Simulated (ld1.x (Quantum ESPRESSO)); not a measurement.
# Pa, PAW: a sweep of the radius of the local potential

Aim: generate and test one potential in full, then change the radius of the local potential and see what happens to hardness, ghosts and transferability.

Method: ld1.x (Quantum ESPRESSO) 7.5, PBEsol, scalar-relativistic.

4 further runs of the same task are left out: 4 that didn't finish.

### Step 1. Starting point

The settings as typed:

```
element                 : protactinium (Pa, Z = 91)
type                    : PAW
frozen core             : [Xe] 4f14 5d10
valence charge          : 13
reference configuration : 5f2 6s2 6p6 6d1 7s2 7p0
partial waves           : 6s (bound): rcut 2.25, rcutus 2.60 bohr; 7s (bound): rcut 2.25, rcutus 2.60 bohr; 6p (bound): rcut 3.10, rcutus 3.55 bohr; 7p (bound, empty): rcut 3.10, rcutus 3.55 bohr; 6d (bound): rcut 3.60, rcutus 4.50 bohr; 6d channel at 0.15 Ry: rcut 3.60, rcutus 4.50 bohr; 5f (bound): rcut 1.00, rcutus 1.25 bohr; 5f channel at 1.5 Ry: rcut 1.00, rcutus 1.25 bohr
local potential         : all-electron potential smoothed inside 2.98 bohr (lloc = -1)
core correction         : a·sin(br)/r model core, default radius (core density twice the valence density)
augmentation charge     : BESSEL, radius 0.90 bohr
```

The outer shells as boxes (Hund's rule for the drawing; the calculation is spin-unpolarised):

```
[Xe] core
4f [↑↓][↑↓][↑↓][↑↓][↑↓][↑↓][↑↓]
5d [↑↓][↑↓][↑↓][↑↓][↑↓]
5f [↑ ][↑ ][  ][  ][  ][  ][  ]
6s [↑↓]
6p [↑↓][↑↓][↑↓]
6d [↑ ][  ][  ][  ][  ]
7s [↑↓]
7p [  ][  ][  ]
```

### Step 2. Generation of the first potential

Contents of Pa.in:

```
 &input
   title='Pa', zed=91., rel=1, dft='PBESOL', iswitch=3,
   config='[Rn] 5f2 6d1 7s2 7p0',
   nld=4, rlderiv=4.90, eminld=-5.0, emaxld=5.0, deld=0.02
 /
 &inputp
   pseudotype=3, lpaw=.true., tm=.true., lloc=-1, rcloc=2.98,
   nlcc=.true.,
   which_augfun='BESSEL', rmatch_augfun=0.90,
   file_pseudopw='Pa.UPF', file_wfcaegen='ae.wfc', file_wfcncgen='nc.wfc', file_beta='beta', file_chi='chi', file_wfcusgen='us.wfc'
 /
8
6S  1  0   2.00   0.00  2.25  2.60  0.0
7S  2  0   2.00   0.00  2.25  2.60  0.0
6P  2  1   6.00   0.00  3.10  3.55  0.0
7P  3  1   0.00   0.00  3.10  3.55  0.0
6D  3  2   1.00   0.00  3.60  4.50  0.0
6D  3  2   0.00   0.15  3.60  4.50  0.0
5F  4  3   2.00   0.00  1.00  1.25  0.0
5F  4  3   0.00   1.50  1.00  1.25  0.0
 &test
   configts(1)='5f2 6s2 6p6 6d1 7s2 7p0'
 /
```

On the command line:

```bash
$ ld1.x < Pa.in > Pa.out
```

The output, Pa.out (without the banner and most projector matrices):

```text
     Program LD1 v.7.5
     --------------------------- All-electron run ----------------------------

     Pa
     scalar relativistic calculation

     atomic number is 91.00
     dft =PBESOL   lsd =0 sic =0 latt =0  beta=0.20 tr2=1.0E-14
     Exchange-correlation= PBESOL
                           (   1   4  10   8   0   0   0)
     mesh =1291 r(mesh) = 100.90107 a.u. xmin = -7.00 dx = 0.01250
     1 Ry =  13.60569312 eV, c = 137.03599908

     n l     nl                  e(Ry)          e(Ha)          e(eV)
     1 0     1S 1( 2.00)     -8306.6738     -4153.3369   -113018.0546
     2 0     2S 1( 2.00)     -1546.6387      -773.3194    -21043.0918
     2 1     2P 1( 6.00)     -1289.0228      -644.5114    -17538.0481
     3 0     3S 1( 2.00)      -388.9620      -194.4810     -5292.0981
     3 1     3P 1( 6.00)      -317.2884      -158.6442     -4316.9280
     4 0     4S 1( 2.00)       -98.3342       -49.1671     -1337.9051
     4 1     4P 1( 6.00)       -74.9228       -37.4614     -1019.3768
     3 2     3D 1(10.00)      -254.2390      -127.1195     -3459.0985
     5 0     5S 1( 2.00)       -21.6541       -10.8270      -294.6188
     5 1     5P 1( 6.00)       -14.4673        -7.2336      -196.8370
     4 2     4D 1(10.00)       -51.0673       -25.5336      -694.8056
     6 0     6S 1( 2.00)        -3.3612        -1.6806       -45.7310
     5 2     5D 1(10.00)        -6.8405        -3.4202       -93.0693
     4 3     4F 1(14.00)       -25.6439       -12.8220      -348.9032
     6 1     6P 1( 6.00)        -1.6475        -0.8238       -22.4156
     5 3     5F 1( 2.00)        -0.1744        -0.0872        -2.3722
     6 2     6D 1( 1.00)        -0.1754        -0.0877        -2.3861
     7 0     7S 1( 2.00)        -0.3082        -0.1541        -4.1937
     7 1     7P 1( 0.00)        -0.0839        -0.0420        -1.1416

     final scf error:  7.8E-15 reached in  28 iterations

     Etot =  -54398.430886 Ry,  -27199.215443 Ha, -740128.357012 eV

     Ekin =   63764.280389 Ry,   31882.140194 Ha,  867557.231181 eV
     Encl = -137541.827958 Ry,  -68770.913979 Ha,-1871351.902767 eV
     Eh   =   20291.164411 Ry,   10145.582206 Ha,  276075.356088 eV
     Exc  =    -912.047729 Ry,    -456.023864 Ha,  -12409.041513 eV

     normalization and overlap integrals

     s(1S/1S) =  1.000000  <r> =   0.0139  <r2> =    0.0003  r(max) =   0.0082
     s(2S/2S) =  1.000000  <r> =   0.0582  <r2> =    0.0040  r(max) =   0.0492
     s(2P/2P) =  1.000000  <r> =   0.0541  <r2> =    0.0036  r(max) =   0.0419
     s(3S/3S) =  1.000000  <r> =   0.1502  <r2> =    0.0259  r(max) =   0.1390
     s(3P/3P) =  1.000000  <r> =   0.1543  <r2> =    0.0276  r(max) =   0.1407
     s(4S/4S) =  1.000000  <r> =   0.3259  <r2> =    0.1198  r(max) =   0.3093
     s(4P/4P) =  1.000000  <r> =   0.3507  <r2> =    0.1396  r(max) =   0.3293
     s(3D/3D) =  1.000000  <r> =   0.1403  <r2> =    0.0230  r(max) =   0.1152
     s(5S/5S) =  1.000000  <r> =   0.6817  <r2> =    0.5193  r(max) =   0.6467
     s(5P/5P) =  1.000000  <r> =   0.7680  <r2> =    0.6618  r(max) =   0.7147
     s(4D/4D) =  1.000000  <r> =   0.3643  <r2> =    0.1527  r(max) =   0.3334
     s(6S/6S) =  1.000000  <r> =   1.5082  <r2> =    2.5405  r(max) =   1.3863
     s(5D/5D) =  1.000000  <r> =   0.9068  <r2> =    0.9342  r(max) =   0.8201
     s(4F/4F) =  1.000000  <r> =   0.3623  <r2> =    0.1539  r(max) =   0.2906
     s(6P/6P) =  1.000000  <r> =   1.8638  <r2> =    3.9125  r(max) =   1.6514
     s(5F/5F) =  1.000000  <r> =   1.6146  <r2> =    3.3718  r(max) =   1.1070
     s(6D/6D) =  1.000000  <r> =   3.3272  <r2> =   13.2549  r(max) =   2.4636
     s(7S/7S) =  1.000000  <r> =   4.1152  <r2> =   19.1192  r(max) =   3.5400
     s(7P/7P) =  1.000000  <r> =   6.0870  <r2> =   42.6001  r(max) =   4.9612

     ------------------------ End of All-electron run ------------------------

     --------------------- Generating PAW atomic setup --------------------

      Generating local potential from pseudized AE potential:
      Matching radius rcloc =   2.9800

      Local pseudo, rcloc= 2.972 Estimated cut-off energy=     2.83 Ry

      Computing core charge for nlcc:

       r > 1.18 : true rho core
       r < 1.18 : rho core = a sin(br)/r    a=  18.64  b=   2.28

      Integrated core pseudo-charge :  12.45
      Wfc-us  6S rcutus= 2.623  Estimated cut-off energy=     8.31 Ry
      Wfc-us  7S rcutus= 2.623  Estimated cut-off energy=    16.81 Ry
      Wfc-us  6P rcutus= 3.540  Estimated cut-off energy=     7.10 Ry
      Wfc-us  7P rcutus= 3.540  Estimated cut-off energy=    13.27 Ry
      Wfc-us  6D rcutus= 4.546  Estimated cut-off energy=     5.69 Ry
      Wfc-us  6D rcutus= 4.546  Estimated cut-off energy=     9.66 Ry
      Wfc-us  5F rcutus= 1.239  Estimated cut-off energy=   100.01 Ry
      Wfc-us  5F rcutus= 1.239  Estimated cut-off energy=   104.39 Ry

     Required augmentation: BESSEL   radius:    0.900000
     Suggested rho cutoff for augmentation: 188.21 Ry

     Estimated PAW energy = -982.327900 Ryd

     The PAW screened D coefficients
     1.75125     1.80832     0.00000     0.00000     0.00000     0.00000
     0.00000     0.00000
     1.80832     0.96493     0.00000     0.00000     0.00000     0.00000
     0.00000     0.00000
     0.00000     0.00000    -0.88170     0.55478     0.00000     0.00000
     0.00000     0.00000
     0.00000     0.00000     0.55478     0.40556     0.00000     0.00000
     0.00000     0.00000
     0.00000     0.00000     0.00000     0.00000    -0.09207     0.02794
     0.00000     0.00000
     0.00000     0.00000     0.00000     0.00000     0.02794     0.00141
     0.00000     0.00000
     0.00000     0.00000     0.00000     0.00000     0.00000     0.00000
    -5.62351    -4.29257
     0.00000     0.00000     0.00000     0.00000     0.00000     0.00000
    -4.29257    -3.44865

     The PAW descreened D coefficients (US)
    -1.41256    -1.99570     0.00000     0.00000     0.00000     0.00000
     0.00000     0.00000
    -1.99570    -1.83929     0.00000     0.00000     0.00000     0.00000
     0.00000     0.00000
     0.00000     0.00000     5.13217    -2.39984     0.00000     0.00000
     0.00000     0.00000
     0.00000     0.00000    -2.39984    -4.33903     0.00000     0.00000
     0.00000     0.00000
     0.00000     0.00000     0.00000     0.00000     3.85530     1.02296
     0.00000     0.00000
     0.00000     0.00000     0.00000     0.00000     1.02296    -0.93610
     0.00000     0.00000
     0.00000     0.00000     0.00000     0.00000     0.00000     0.00000
    -3.98210    -3.02172
     0.00000     0.00000     0.00000     0.00000     0.00000     0.00000
    -3.02172    -2.35070

     ------------------- End of pseudopotential generation -------------------

     [... the all-electron block is printed once more ...]


     Computing logarithmic derivative in   4.93035
     Computing logarithmic derivative in   4.93035
     Computing the partial wave expansion
     R is outside the sphere for l=    0 j= 0.00
     R is outside the sphere for l=    0 j= 0.00
     R is outside the sphere for l=    1 j= 0.00
     R is outside the sphere for l=    1 j= 0.00
     R is outside the sphere for l=    2 j= 0.00
     R is outside the sphere for l=    2 j= 0.00
     R is outside the sphere for l=    3 j= 0.00
     R is outside the sphere for l=    3 j= 0.00

     ---------------------- Testing the pseudopotential ----------------------

     Pa
     scalar relativistic calculation

     atomic number is 91.00   valence charge is 13.00
     dft = SLA  PW   PSX  PSC   lsd =0 sic =0 latt =0  beta=0.20 tr2=1.0E-14
     mesh =1291 r(mesh) = 100.90107 xmin = -7.00 dx = 0.01250

     n l     nl             e AE (Ry)        e PS (Ry)    De AE-PS (Ry)
     4 3     5F   1( 2.00)       -0.17435       -0.17433       -0.00002
     1 0     6S   1( 2.00)       -3.36116       -3.36115       -0.00002
     2 1     6P   1( 6.00)       -1.64752       -1.64748       -0.00003
     3 2     6D   1( 1.00)       -0.17537       -0.17536       -0.00001
     2 0     7S   1( 2.00)       -0.30823       -0.30822       -0.00001
     3 1     7P   1( 0.00)       -0.08391       -0.08391        0.00001

     eps = 5.7E-15  iter = 17

     Etot =  -54398.430886 Ry,  -27199.215443 Ha, -740128.357012 eV
     Etotps =  -982.327900 Ry,    -491.163950 Ha,  -13365.251948 eV

     Ekin =     178.087702 Ry,      89.043851 Ha,    2423.006626 eV
     Encl =    -319.899269 Ry,    -159.949634 Ha,   -4352.451283 eV
     Ehrt =      71.531379 Ry,      35.765690 Ha,     973.233991 eV
     Ecxc =    -912.047712 Ry,    -456.023856 Ha,  -12409.041283 eV
     (Ecc =     -22.046343 Ry,     -11.023172 Ha,    -299.955782 eV)

     ---------------------- End of pseudopotential test ----------------------
```

Run time: 1.5 s. Hardware: 1 thread, shared host. This counts the later configuration tests of the new file too.

All-electron and pseudo partial waves u(r) = r·R(r), from the program's wave files:

| r (bohr) | 7p AE | 7p PS |
| --- | --- | --- |
| 0.225 | 0.0621 | 0.0442 |
| 0.450 | -0.0501 | 0.1651 |
| 0.675 | -0.1094 | 0.3309 |
| 0.900 | 0.0079 | 0.4982 |
| 1.125 | 0.1302 | 0.6245 |
| 1.350 | 0.1908 | 0.6787 |
| 1.575 | 0.1903 | 0.6490 |
| 1.800 | 0.1477 | 0.5437 |
| 2.025 | 0.0816 | 0.3871 |
| 2.250 | 0.0059 | 0.2112 |
| 2.475 | -0.0705 | 0.0453 |
| 2.700 | -0.1427 | -0.0912 |
| 2.925 | -0.2080 | -0.1922 |
| 3.150 | -0.2653 | -0.2629 |
| 3.375 | -0.3143 | -0.3142 |
| 3.600 | -0.3550 | -0.3550 |
| 3.825 | -0.3880 | -0.3880 |
| 4.050 | -0.4137 | -0.4137 |
| 4.275 | -0.4327 | -0.4327 |
| 4.500 | -0.4457 | -0.4457 |
| 4.725 | -0.4533 | -0.4533 |
| 4.950 | -0.4562 | -0.4562 |
| 5.175 | -0.4550 | -0.4550 |
| 5.400 | -0.4504 | -0.4504 |
| 5.625 | -0.4430 | -0.4430 |
| 5.850 | -0.4333 | -0.4333 |

[end of part 1 of 2]
